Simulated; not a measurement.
# EuS (Pm-3m): seeking the equilibrium cell, part 2 of 2

Where does the pressure of EuS (Pm-3m) vanish?

DFT PBE+U (U_eff = 6 eV on Eu 4f), scalar-relativistic, plane waves, PAW.

**4. Next volume, run 3**

input.yaml reads:

```yaml
crystal:
  lattice:
    - [3.611967669, 0.0, 0.0]
    - [0.0, 3.611967669, 0.0]
    - [0.0, 0.0, 3.611967669]
  atoms:
    - { symbol: Eu, position: [0.0, 0.0, 0.0], spin: 7.6 }
    - { symbol: S, position: [0.5, 0.5, 0.5] }
basis:
  ecutwfc: 420
  ecutrho_ratio: 4
kpoints:
  mp_grid: { grid: [8, 8, 8] }
hamiltonian:
  xc: pbe
  hubbard:
    sites:
      - { species: Eu, l: f, u_eff: 6.0, starting_ns: start.occupation_matrices }
    ns_hold: { iters: 6 }
scf:
  occupations: { method: gaussian, width: 0.05 }
  lower_state_search: "off"
output:
  forces: true
  stress: true
  eigenvalues: true
  populations: true
  hubbard: { sites: [{ species: Eu, l: f }] }
magnetization:
  spin_polarized: true
```

start.occupation_matrices holds the open shells' occupation matrices from the neighbouring geometry.

On the command line:

```sh
dft run input.yaml --threads 2 --pin off --max-ram 5120MiB --backend cpu --events-out ev --progress --plain --runs-dir out
```

The log of the run:

```text
Warning: RAYON_NUM_THREADS=2 ignored (pool sized by the plan → 2); use --threads N
Eu: projections on atomic orbitals take those of the free atom [Kr 4d10] 4f7 5s2 5p6 5d0 6s2, of charge +0.00 (hamiltonian.pseudopotentials.projection_atoms); the dataset's partial waves leave at most 1.0e-3 of an orbital's norm unspanned inside its sphere
S: projections on atomic orbitals take those of the free atom [Ne] 3s2 3p4, of charge +0.00 (hamiltonian.pseudopotentials.projection_atoms); the dataset's partial waves leave at most 1.6e-7 of an orbital's norm unspanned inside its sphere
hamiltonian.hubbard.sites[].starting_ns: atoms 0 take their starting occupation matrices from start.occupation_matrices, whose run converged (SHA-256 )
Engine: dft, x86_64-unknown-linux-gnu
Pseudopotentials: kind: paw
Pseudopotential: Eu, paw, valence charge 17, recommended cutoff 420 eV (normal), Eu.paw
Pseudopotential: S, paw, valence charge 6, recommended cutoff 420 eV (normal), S.paw
Functional definition: PBE
  parameter kappa = 0.804
  parameter beta = 0.06672455060314922
  exchange = pbe_x(kappa = kappa, mu = beta*pi^2/3)
  correlation = pbe_c(beta = beta)
Crystal: 2 atoms, lattice volume = 47.123 Å³
Basis set: ecut = 420 eV, 925 PW (Γ), exchange–correlation on 50×50×50 points (8 copies of the dense FFT grid, shifted against one another)
Bands: 20, of which v1, the nominal top of the filled ones, is band 12 counted from 1 (11 counted from 0)
Symmetry: 48 space group operations
Space group: Pm-3m (ITA 221), of the structure as read, at distance tolerance 3.6e-5 Å
Magnetic group: BNS 221.92 (UNI 1594), of the structure as read, at distance tolerance 3.6e-5 Å
k-points: 35 of 512
Non-local potential: Eu, projectors of the file, l = 0: 3, l = 1: 2, l = 2: 2, l = 3: 3
Non-local potential: S, projectors of the file, l = 0: 2, l = 1: 2, l = 2: 2
PAW form: soft (Blöchl's): semilocal exchange-correlation on the pseudo side does not see the compensation charge
PAW one-centre angular grid: Eu, 590 points (default); XC on 64 Gauss nodes
PAW one-centre angular grid: S, 110 points (default); XC on 64 Gauss nodes
Initial density: superposition of atomic densities (chi_scale 0.1, normalization cell)
Starting moments: Σ|m| = 7.6 μB on 1 of 2 sites
Initial wavefunctions: pseudopotential atomic-orbital guess
Functional: x = pbe(κ = 0.804, μ = 0.2195149727645171), c = pbe(β = 0.06672455060314922)
SCF iter   1: F=—  HF=-9669.910892 eV  |F-HF|=—  |Δ(HF+E_count)|=         —  Δρ=2.82e-1 (↑2.82e-1 ↓2.12e-1)  dr2=2.36e0  dr2_m=2.63e1  M=7.000 μB ∫|m|=7.315 μB  β_m=1.00  ethr=3.10e-3  ⟨swp⟩=6.1  Hψ=7083  notcnv=0
preconditioner: auto → none  [insulator: Δε(μ)=0.698 eV  Ē_g=13.485 eV  σ=0.050 eV  W_gap=1.00  n_scr=6 (ndim 8)  ℏωp=24.8 eV  f_vac=0.000  D(μ)=0.00/eV (n_scr^D=0)  ε∞_Penn≈4.4]
SCF iter   2: F=—  HF=-9664.100299 eV  |F-HF|=—  |Δ(HF+E_count)|=    5.81e0  Δρ=4.12e-2 (↑4.12e-2 ↓2.27e-2)  dr2=2.57e-1  dr2_m=3.90e-1  M=7.000 μB ∫|m|=7.195 μB  β_m=1.00  ethr=3.10e-3  ⟨swp⟩=3.2  Hψ=4035  notcnv=0  defer=111
SCF iter   3: F=—  HF=-9666.705177 eV  |F-HF|=—  |Δ(HF+E_count)|=    2.60e0  Δρ=1.14e-2 (↑1.14e-2 ↓4.98e-3)  dr2=4.80e-2  dr2_m=1.08e-2  M=7.000 μB ∫|m|=7.166 μB  β_m=1.00  ethr=1.12e-3  ⟨swp⟩=3.4  Hψ=3309  notcnv=0  defer=111
SCF iter   4: F=—  HF=-9669.287489 eV  |F-HF|=—  |Δ(HF+E_count)|=    2.58e0  Δρ=4.92e-3 (↑4.92e-3 ↓4.76e-3)  dr2=1.08e-2  dr2_m=5.24e-3  M=7.000 μB ∫|m|=7.154 μB  β_m=1.00  ethr=2.09e-4  ⟨swp⟩=3.7  Hψ=3232  notcnv=0  defer=109
SCF iter   5: F=—  HF=-9670.792416 eV  |F-HF|=—  |Δ(HF+E_count)|=    1.50e0  Δρ=3.02e-3 (↑2.75e-3 ↓3.02e-3)  dr2=1.28e-4  dr2_m=3.53e-3  M=7.000 μB ∫|m|=7.148 μB  β_m=0.30  ethr=4.71e-5  ⟨swp⟩=3.6  Hψ=3143  notcnv=0  defer=125
Mixer restart at iter 5: flushing history
spin-set hold released at iteration 5 (site moments contracting): the magnetisation degrees of freedom join the quasi-Newton model from the next iteration; the mixer history was flushed
SCF iter   6: F=—  HF=-9671.347623 eV  |F-HF|=—  |Δ(HF+E_count)|=   5.55e-1  Δρ=4.02e-3 (↑1.82e-3 ↓4.02e-3)  dr2=1.39e-3  dr2_m=3.63e-3  M=7.000 μB ∫|m|=7.145 μB  β_m=0.65  ethr=5.58e-7  ⟨swp⟩=3.7  Hψ=3694  notcnv=0  defer=123
SCF iter   7: F=—  HF=-9671.993092 eV  |F-HF|=—  |Δ(HF+E_count)|=   6.45e-1  Δρ=7.81e-3 (↑7.81e-3 ↓1.05e-3)  dr2=2.50e-2  dr2_m=7.36e-3  M=7.000 μB ∫|m|=7.133 μB  β_m=0.65  ethr=5.58e-7  ⟨swp⟩=5.1  Hψ=5083  notcnv=0  defer=126
Mixer restart at iter 7: flushing history
SCF iter   8: F=—  HF=-9671.982789 eV  |F-HF|=—  |Δ(HF+E_count)|=         —  Δρ=1.17e-3 (↑9.56e-4 ↓1.17e-3)  dr2=2.22e-4  dr2_m=4.62e-4  M=7.000 μB ∫|m|=7.140 μB  β_m=0.65  ethr=5.58e-7  ⟨swp⟩=4.3  Hψ=4111  notcnv=0  defer=124
SCF iter   9: F=—  HF=-9671.983360 eV  |F-HF|=—  |Δ(HF+E_count)|=   5.71e-4  Δρ=1.00e-3 (↑1.00e-3 ↓4.47e-4)  dr2=2.85e-4  dr2_m=2.09e-4  M=7.000 μB ∫|m|=7.139 μB  β_m=0.65  ethr=5.58e-7  ⟨swp⟩=2.4  Hψ=2822  notcnv=0  defer=123
SCF iter  10: F=—  HF=-9671.983391 eV  |F-HF|=—  |Δ(HF+E_count)|=   3.12e-5  Δρ=3.32e-4 (↑1.79e-4 ↓3.32e-4)  dr2=1.27e-4  dr2_m=8.21e-6  M=7.000 μB ∫|m|=7.140 μB  β_m=0.58  ethr=5.58e-7  ⟨swp⟩=2.7  Hψ=2572  notcnv=0  defer=123
SCF iter  11: F=—  HF=-9671.983368 eV  |F-HF|=—  |Δ(HF+E_count)|=   2.33e-5  Δρ=5.31e-5 (↑5.31e-5 ↓2.33e-5)  dr2=6.67e-7  dr2_m=5.34e-7  M=7.000 μB ∫|m|=7.139 μB  β_m=0.54  ethr=5.51e-7  ⟨swp⟩=2.3  Hψ=2225  notcnv=0  defer=123
SCF iter  12: F=—  HF=-9671.983367 eV  |F-HF|=—  |Δ(HF+E_count)|=   1.05e-6  Δρ=1.14e-5 (↑1.14e-5 ↓1.14e-5)  dr2=7.43e-8  dr2_m=4.17e-8  M=7.000 μB ∫|m|=7.139 μB  β_m=0.65  ethr=4.35e-10  ⟨swp⟩=10.6  Hψ=8787  notcnv=0
SCF iter  13: F=-9671.983367 eV  HF=-9671.983367 eV  |F-HF|=2.37e-9  |Δ(HF+E_count)|=   3.11e-8  Δρ=1.52e-6 (↑1.37e-6 ↓1.52e-6)  dr2=9.77e-10  dr2_m=5.64e-10  M=7.000 μB ∫|m|=7.140 μB  ethr=3.23e-10  ⟨swp⟩=5.1  Hψ=4876  notcnv=0
SCF 1 converged in 13 iterations: F = -9671.983367 eV  dr2 = 9.77e-10
SCF converged after 13 iterations
Magnetization: 7.0000 μB (15.0000 up, 8.0000 down)
Absolute magnetization: 7.1395 μB (∫|ρ↑−ρ↓|, with the PAW one-centre terms)
Spin contamination: 0.0100 ħ² per cell (⟨S²⟩ above its minimum at these occupations)
Per-site moments (μB) at R_I (Å): [(6.915360318379757, 1.290323000588351), (-0.06587691032163571, 1.290323000588351)]
Free energy (F): -9671.983367 eV
Harris-Foulkes:  -9671.983367 eV  (|F-HF|=2.37e-9)
Internal energy: -9671.983367 eV  (E = F + TS)
E sigma→0 (E₀):  -9671.983367 eV
Fermi energy:    11.105208 eV
--- Per-component energies (eV) ---
  E_band       = 14.922655
  E_kinetic    = 458.059400
  E_local      = -2008.673848  (includes V_loc(G=0)·N_el)
  E_nonlocal   = 509.997040
  E_hartree    = 800.394327
  E_xc         = -274.890377
  E_vxc        = -291.122981  (∫ρ·V_xc dr)
  E_hubbard    = 0.113593  (on-site DFT+U / exact-exchange correction)
  E_vhub       = -20.752215  (the Hubbard potential's part of the band-sum identity)
  E_paw        = -6992.798241  (= ΣΔE_a)
  E_vpaw       = -233.375125  (= ΣTr[D̂ρ^β])
  E_aug_tail   = 0.000001  (compensation charges beyond the density's cutoff)
  E_ewald      = -2164.185263
  E_smearing   = -0.000000  (= −TS)
  E_closure    = -0.000000  (closes the sum)
  Σ components = -9671.983367   (vs F -9671.983367, Δ=0.00e0)
--- Specified on-site occupations, and those of the state reported ---
  electrons in the specified blocks: 6.9925 specified, 6.9931 found
  site 0 (l=f) ↑: largest change of an orbital's occupation 0.0003; electrons 6.9765 specified, 6.9776 found; spectral distance 0.0005
  site 0 (l=f) ↓: largest change of an orbital's occupation 0.0002; electrons 0.0160 specified, 0.0156 found; spectral distance 0.0002
--- Forces (eV/Å), atoms counted from 1 ---
  atom   1  Eu    -0.00000000     0.00000000    -0.00000000
  atom   2  S      0.00000000    -0.00000000    -0.00000000
  max |Σ_I F_I| component: 6.02e-30 eV/Å
--- Stress (GPa, compression-positive) ---
        1.188217       0.000000       0.000000
        0.000000       1.188217       0.000000
        0.000000       0.000000       1.188217
  P = ⅓ Tr σ = 1.1882 GPa (11.882 kbar)
--- Band table (eV; the first three rows and the last of 70) ---
  k-point 0 ↑: bands = ["-29.3694", "-8.0400", "-8.0400", "-8.0400", "-1.6337", "8.7568", "8.7568", "8.7568", "9.1263", "9.1263", "9.1263", "9.2492", "10.4542", "10.4542", "10.4542", "11.2945", "11.2945", "13.3058", "16.4069", "16.4069"]
  k-point 1 ↑: bands = ["-29.3649", "-8.1363", "-8.0314", "-8.0314", "-1.5042", "8.4465", "8.7857", "8.7857", "9.0967", "9.1351", "9.1351", "9.2408", "9.6782", "10.3318", "10.3318", "11.4314", "12.1115", "14.0518", "16.4720", "16.4720"]
  k-point 2 ↑: bands = ["-29.3537", "-8.3578", "-8.0108", "-8.0108", "-1.1846", "7.4502", "8.8749", "8.8749", "9.0318", "9.1568", "9.1568", "9.2207", "9.2502", "10.0208", "10.0208", "11.7873", "13.4900", "15.3976", "16.6931", "16.6931"]
  k-point 34 ↓: bands = ["-26.1187", "-6.1068", "-6.1068", "-6.1068", "-0.2687", "6.9820", "6.9820", "6.9820", "17.2844", "17.2844", "17.2844", "18.7577", "18.7577", "18.7577", "19.8573", "19.8573", "19.8573", "19.9113", "20.0066", "20.0066"]
Occupation matrices written to <dir>
--- Löwdin populations: 2 sites ---
  site symbol       q [e]    m [muB]
     0     Eu     16.6816     7.0798
     1      S      6.2838    -0.0841
  spilling = 0.001506 (of n_electrons = 23.000000)
--- Occupation matrices: 1 shell (run DFT+U table (all-electron-ortho-atomic); ε = 5.21e-4) ---
  Eu0 f_4F: site group Oh (m-3m)
  Eu0 f_4F up     Tr n = 6.9776  λ = 0.995 0.995 0.995 0.998 0.998 0.998 0.998  [3× z3 0.33 (T1u 1.00) T1u(1.00) | 4× z(x2-y2) 0.25 (T2u 0.75) T2u(0.75)]
  Eu0 f_4F dn     Tr n = 0.0156  λ = 0.002 0.002 0.002 0.002 0.002 0.002 0.006  [6× z3 0.17 (T1u 0.50) T1u(0.50) | xyz 1.00 (A2u 1.00) A2u(1.00)]
  specified occupation → Eu0 f_4F up: matrix, ‖Δ‖_F = 0.0005, Tr Δ = -0.0011, displaced = 0.0005, d_λ = 0.0005; orbital distance = 0.0000
  specified occupation → Eu0 f_4F dn: matrix, ‖Δ‖_F = 0.0002, Tr Δ = +0.0005, displaced = 0.0002, d_λ = 0.0002; orbital distance = 0.0000
  Tr n, λ and their labels are of the run-group-symmetrised matrices; stabiliser: 48 of 96 elements of G0×{1,Θ} (closed), max defect 4.1e-15 at τ = 1.1e-4
```

Run time: 4 s. Hardware: 2 threads of Intel Xeon 6975P-C (Granite Rapids), shared host; peak memory 0.42 GiB.

This gives: volume 23.561 Å³/atom, pressure 1.19 GPa, mesh gap 0.38 eV, moments in the atoms' spheres Eu 6.92; S -0.07 μB.

**5. Next volume, run 4**

Edit input.yaml of step 4 so:

```diff
@@ -2,7 +2,7 @@
   lattice:
-    - [3.611967669, 0.0, 0.0]
-    - [0.0, 3.611967669, 0.0]
-    - [0.0, 0.0, 3.611967669]
+    - [3.6374361689, 0.0, 0.0]
+    - [0.0, 3.6374361689, 0.0]
+    - [0.0, 0.0, 3.6374361689]
   atoms:
-    - { symbol: Eu, position: [0.0, 0.0, 0.0], spin: 7.6 }
+    - { symbol: Eu, position: [0.0, 0.0, 0.0], spin: 7.61 }
     - { symbol: S, position: [0.5, 0.5, 0.5] }
```

The open shells start from the occupation matrices of the run at the neighbouring geometry (file start.occupation_matrices).

On the command line:

```sh
dft run input.yaml --threads 2 --pin off --max-ram 5120MiB --backend cpu --events-out ev --progress --plain --runs-dir out
```

The log of the run:

```text
Warning: RAYON_NUM_THREADS=2 ignored (pool sized by the plan → 2); use --threads N
Eu: projections on atomic orbitals take those of the free atom [Kr 4d10] 4f7 5s2 5p6 5d0 6s2, of charge +0.00 (hamiltonian.pseudopotentials.projection_atoms); the dataset's partial waves leave at most 1.0e-3 of an orbital's norm unspanned inside its sphere
S: projections on atomic orbitals take those of the free atom [Ne] 3s2 3p4, of charge +0.00 (hamiltonian.pseudopotentials.projection_atoms); the dataset's partial waves leave at most 1.6e-7 of an orbital's norm unspanned inside its sphere
hamiltonian.hubbard.sites[].starting_ns: atoms 0 take their starting occupation matrices from start.occupation_matrices, whose run converged (SHA-256 )
[... 9 set-up lines as earlier in the session ...]
Crystal: 2 atoms, lattice volume = 48.127 Å³
Basis set: ecut = 420 eV, 925 PW (Γ), exchange–correlation on 50×50×50 points (8 copies of the dense FFT grid, shifted against one another)
Bands: 20, of which v1, the nominal top of the filled ones, is band 12 counted from 1 (11 counted from 0)
[... 2 set-up lines as earlier in the session ...]
Magnetic group: BNS 221.92 (UNI 1594), of the structure as read, at distance tolerance 3.6e-5 Å
k-points: 35 of 512
[... 6 set-up lines as earlier in the session ...]
Starting moments: Σ|m| = 7.61 μB on 1 of 2 sites
[... 2 set-up lines as earlier in the session ...]
SCF iter   1: F=—  HF=-9669.931146 eV  |F-HF|=—  |Δ(HF+E_count)|=         —  Δρ=2.80e-1 (↑2.80e-1 ↓2.10e-1)  dr2=2.41e0  dr2_m=2.63e1  M=7.000 μB ∫|m|=7.317 μB  β_m=1.00  ethr=3.10e-3  ⟨swp⟩=6.1  Hψ=7113  notcnv=0
preconditioner: auto → none  [insulator: Δε(μ)=0.788 eV  Ē_g=13.447 eV  σ=0.050 eV  W_gap=1.00  n_scr=6 (ndim 8)  ℏωp=24.5 eV  f_vac=0.000  D(μ)=0.00/eV (n_scr^D=0)  ε∞_Penn≈4.3]
SCF iter   2: F=—  HF=-9664.051451 eV  |F-HF|=—  |Δ(HF+E_count)|=    5.88e0  Δρ=4.11e-2 (↑4.11e-2 ↓2.25e-2)  dr2=2.63e-1  dr2_m=3.96e-1  M=7.000 μB ∫|m|=7.196 μB  β_m=1.00  ethr=3.10e-3  ⟨swp⟩=3.1  Hψ=4023  notcnv=0  defer=113
SCF iter   3: F=—  HF=-9666.695583 eV  |F-HF|=—  |Δ(HF+E_count)|=    2.64e0  Δρ=1.14e-2 (↑1.14e-2 ↓4.98e-3)  dr2=4.89e-2  dr2_m=1.09e-2  M=7.000 μB ∫|m|=7.167 μB  β_m=1.00  ethr=1.15e-3  ⟨swp⟩=3.3  Hψ=3269  notcnv=0  defer=113
SCF iter   4: F=—  HF=-9669.272729 eV  |F-HF|=—  |Δ(HF+E_count)|=    2.58e0  Δρ=4.89e-3 (↑4.89e-3 ↓4.70e-3)  dr2=1.09e-2  dr2_m=5.27e-3  M=7.000 μB ∫|m|=7.155 μB  β_m=1.00  ethr=2.13e-4  ⟨swp⟩=3.7  Hψ=3271  notcnv=0  defer=112
SCF iter   5: F=—  HF=-9670.795841 eV  |F-HF|=—  |Δ(HF+E_count)|=    1.52e0  Δρ=3.02e-3 (↑2.68e-3 ↓3.02e-3)  dr2=1.23e-4  dr2_m=3.52e-3  M=7.000 μB ∫|m|=7.149 μB  β_m=0.30  ethr=4.73e-5  ⟨swp⟩=3.5  Hψ=3153  notcnv=0  defer=125
Mixer restart at iter 5: flushing history
spin-set hold released at iteration 5 (site moments contracting): the magnetisation degrees of freedom join the quasi-Newton model from the next iteration; the mixer history was flushed
SCF iter   6: F=—  HF=-9671.351091 eV  |F-HF|=—  |Δ(HF+E_count)|=   5.55e-1  Δρ=3.99e-3 (↑1.81e-3 ↓3.99e-3)  dr2=1.38e-3  dr2_m=3.67e-3  M=7.000 μB ∫|m|=7.146 μB  β_m=0.65  ethr=5.33e-7  ⟨swp⟩=3.8  Hψ=3710  notcnv=0  defer=123
SCF iter   7: F=—  HF=-9671.996070 eV  |F-HF|=—  |Δ(HF+E_count)|=   6.45e-1  Δρ=7.50e-3 (↑7.50e-3 ↓1.03e-3)  dr2=2.33e-2  dr2_m=7.00e-3  M=7.000 μB ∫|m|=7.134 μB  β_m=0.65  ethr=5.33e-7  ⟨swp⟩=5.1  Hψ=5164  notcnv=0  defer=129
Mixer restart at iter 7: flushing history
SCF iter   8: F=—  HF=-9671.986402 eV  |F-HF|=—  |Δ(HF+E_count)|=         —  Δρ=1.15e-3 (↑9.25e-4 ↓1.15e-3)  dr2=2.37e-4  dr2_m=4.51e-4  M=7.000 μB ∫|m|=7.141 μB  β_m=0.65  ethr=5.33e-7  ⟨swp⟩=4.1  Hψ=4059  notcnv=0  defer=129
SCF iter   9: F=—  HF=-9671.986971 eV  |F-HF|=—  |Δ(HF+E_count)|=   5.69e-4  Δρ=1.00e-3 (↑1.00e-3 ↓4.41e-4)  dr2=3.04e-4  dr2_m=2.11e-4  M=7.000 μB ∫|m|=7.139 μB  β_m=0.64  ethr=5.33e-7  ⟨swp⟩=2.4  Hψ=2841  notcnv=0  defer=126
SCF iter  10: F=—  HF=-9671.986987 eV  |F-HF|=—  |Δ(HF+E_count)|=   1.59e-5  Δρ=3.32e-4 (↑1.60e-4 ↓3.32e-4)  dr2=1.13e-4  dr2_m=1.01e-5  M=7.000 μB ∫|m|=7.141 μB  β_m=0.59  ethr=5.33e-7  ⟨swp⟩=2.7  Hψ=2539  notcnv=0  defer=126
SCF iter  11: F=—  HF=-9671.986971 eV  |F-HF|=—  |Δ(HF+E_count)|=   1.64e-5  Δρ=5.73e-5 (↑5.50e-5 ↓5.73e-5)  dr2=2.87e-6  dr2_m=1.06e-6  M=7.000 μB ∫|m|=7.140 μB  β_m=0.55  ethr=4.93e-7  ⟨swp⟩=2.3  Hψ=2128  notcnv=0  defer=126
SCF iter  12: F=—  HF=-9671.986970 eV  |F-HF|=—  |Δ(HF+E_count)|=   5.94e-7  Δρ=1.27e-5 (↑1.27e-5 ↓1.22e-5)  dr2=3.40e-8  dr2_m=6.04e-8  M=7.000 μB ∫|m|=7.140 μB  β_m=0.64  ethr=4.35e-10  ⟨swp⟩=10.8  Hψ=9169  notcnv=0
SCF iter  13: F=-9671.986970 eV  HF=-9671.986970 eV  |F-HF|=1.43e-9  |Δ(HF+E_count)|=   2.91e-8  Δρ=2.56e-6 (↑2.56e-6 ↓2.03e-6)  dr2=1.67e-9  dr2_m=1.75e-9  M=7.000 μB ∫|m|=7.140 μB  ethr=1.48e-10  ⟨swp⟩=4.7  Hψ=4490  notcnv=0
SCF 1 converged in 13 iterations: F = -9671.986970 eV  dr2 = 1.67e-9
SCF converged after 13 iterations
Magnetization: 7.0000 μB (15.0000 up, 8.0000 down)
Absolute magnetization: 7.1403 μB (∫|ρ↑−ρ↓|, with the PAW one-centre terms)
Spin contamination: 0.0099 ħ² per cell (⟨S²⟩ above its minimum at these occupations)
Per-site moments (μB) at R_I (Å): [(6.920127377758593, 1.2994212523510944), (-0.0664580247224632, 1.2994212523510944)]
Free energy (F): -9671.986970 eV
Harris-Foulkes:  -9671.986970 eV  (|F-HF|=1.43e-9)
Internal energy: -9671.986970 eV  (E = F + TS)
E sigma→0 (E₀):  -9671.986970 eV
Fermi energy:    10.821583 eV
--- Per-component energies (eV) ---
  E_band       = 8.058162
  E_kinetic    = 457.235056
  E_local      = -2031.729938  (includes V_loc(G=0)·N_el)
  E_nonlocal   = 510.274506
  E_hartree    = 808.632935
  E_xc         = -274.546701
  E_vxc        = -290.660567  (∫ρ·V_xc dr)
  E_hubbard    = 0.106592  (on-site DFT+U / exact-exchange correction)
  E_vhub       = -20.768806  (the Hubbard potential's part of the band-sum identity)
  E_paw        = -6992.927291  (= ΣΔE_a)
  E_vpaw       = -233.559934  (= ΣTr[D̂ρ^β])
  E_aug_tail   = 0.000002  (compensation charges beyond the density's cutoff)
  E_ewald      = -2149.032131
  E_smearing   = -0.000000  (= −TS)
  E_closure    = 0.000000  (closes the sum)
  Σ components = -9671.986970   (vs F -9671.986970, Δ=0.00e0)
--- Specified on-site occupations, and those of the state reported ---
  electrons in the specified blocks: 6.9931 specified, 6.9940 found
  site 0 (l=f) ↑: largest change of an orbital's occupation 0.0004; electrons 6.9776 specified, 6.9792 found; spectral distance 0.0007
  site 0 (l=f) ↓: largest change of an orbital's occupation 0.0003; electrons 0.0156 specified, 0.0148 found; spectral distance 0.0003
--- Forces (eV/Å), atoms counted from 1 ---
  atom   1  Eu    -0.00000000    -0.00000000     0.00000000
  atom   2  S      0.00000000     0.00000000     0.00000000
  max |Σ_I F_I| component: 7.23e-31 eV/Å
--- Stress (GPa, compression-positive) ---
       -0.007837      -0.000000      -0.000000
        0.000000      -0.007837       0.000000
       -0.000000       0.000000      -0.007837
  P = ⅓ Tr σ = -0.0078 GPa (-0.078 kbar)
--- Band table (eV; the first three rows and the last of 70) ---
  k-point 0 ↑: bands = ["-29.6964", "-8.3746", "-8.3746", "-8.3746", "-1.8449", "8.4578", "8.4578", "8.4578", "8.8029", "8.8029", "8.8029", "8.9204", "10.1282", "10.1282", "10.1282", "11.0569", "11.0569", "12.8604", "16.0493", "16.0493"]
  k-point 1 ↑: bands = ["-29.6924", "-8.4634", "-8.3667", "-8.3667", "-1.7232", "8.1680", "8.4870", "8.4870", "8.7755", "8.8113", "8.8113", "8.9124", "9.3647", "10.0112", "10.0112", "11.1894", "11.8323", "13.6057", "16.1099", "16.1099"]
  k-point 2 ↑: bands = ["-29.6823", "-8.6684", "-8.3477", "-8.3477", "-1.4221", "7.2081", "8.5764", "8.5764", "8.7149", "8.8326", "8.8326", "8.8934", "8.9273", "9.7125", "9.7125", "11.5346", "13.1696", "14.9439", "16.3178", "16.3178"]
  k-point 34 ↓: bands = ["-26.4531", "-6.4147", "-6.4147", "-6.4147", "-0.5398", "6.7838", "6.7838", "6.7838", "16.8916", "16.8916", "16.8916", "18.3105", "18.3105", "18.3105", "19.5320", "19.5320", "19.5320", "19.5818", "19.6776", "19.6776"]
Occupation matrices written to <dir>
--- Löwdin populations: 2 sites ---
  site symbol       q [e]    m [muB]
     0     Eu     16.6616     7.0800
     1      S      6.3033    -0.0843
  spilling = 0.001525 (of n_electrons = 23.000000)
--- Occupation matrices: 1 shell (run DFT+U table (all-electron-ortho-atomic); ε = 6.47e-4) ---
  Eu0 f_4F: site group Oh (m-3m)
  Eu0 f_4F up     Tr n = 6.9792  λ = 0.995 0.995 0.995 0.998 0.999 0.999 0.999  [3× z3 0.33 (T1u 1.00) T1u(1.00) | 4× z(x2-y2) 0.25 (T2u 0.75) T2u(0.75)]
  Eu0 f_4F dn     Tr n = 0.0148  λ = 0.001 0.001 0.001 0.002 0.002 0.002 0.005  [6× z3 0.17 (T1u 0.50) T1u(0.50) | xyz 1.00 (A2u 1.00) A2u(1.00)]
  specified occupation → Eu0 f_4F up: matrix, ‖Δ‖_F = 0.0007, Tr Δ = -0.0016, displaced = 0.0008, d_λ = 0.0007; orbital distance = 0.0000
  specified occupation → Eu0 f_4F dn: matrix, ‖Δ‖_F = 0.0003, Tr Δ = +0.0007, displaced = 0.0004, d_λ = 0.0003; orbital distance = 0.0000
  Tr n, λ and their labels are of the run-group-symmetrised matrices; stabiliser: 48 of 96 elements of G0×{1,Θ} (closed), max defect 4.1e-15 at τ = 1.4e-4
```

Wall time 3.9 s (2 threads of Intel Xeon 6975P-C (Granite Rapids), shared host); peak memory 0.43 GiB.

Result: volume 24.063 Å³/atom, pressure -0.01 GPa, gap on the mesh 0.47 eV, moments in the atoms' spheres Eu 6.92; S -0.07 μB.

**6. The runs together**

```
run  functional  volume (Å³/atom)  pressure (GPa)  energy from the first of its functional (meV/atom)  k mesh
  1         PBE            23.253            2.32                                                 0.0   4×4×4
  2         PBE            23.253            1.99                                               -21.2   8×8×8
  3         PBE            23.561            1.19                                               -24.2   8×8×8
  4         PBE            24.063           -0.01                                               -26.0   8×8×8
```

**7. What came out**

The summary covers parts 1 to 2. Changes of volume or cell count from the first structure of part 1.

| quantity | value |
| --- | --- |
| volume | 24.063 Å³/atom |
| pressure | -0.01 GPa |
| conventional cell | a = 3.637 Å, b = 3.637 Å, c = 3.637 Å, α = 90.00°, β = 90.00°, γ = 90.00° |
| gap on the mesh | 0.47 eV |
| moments in the spheres | Eu 6.92; S -0.07 μB |

What this shows: The volume went from 23.25 to 24.06 Å³/atom (+3.5 %), where 0.01 GPa is left. Only the order of the starting moments is followed; others weren't tried in this session. Open d and f shells can converge to several self-consistent states; these numbers belong to the ones reached here. Spin–orbit coupling is left out, though the cell holds Eu; it splits the 4f levels.
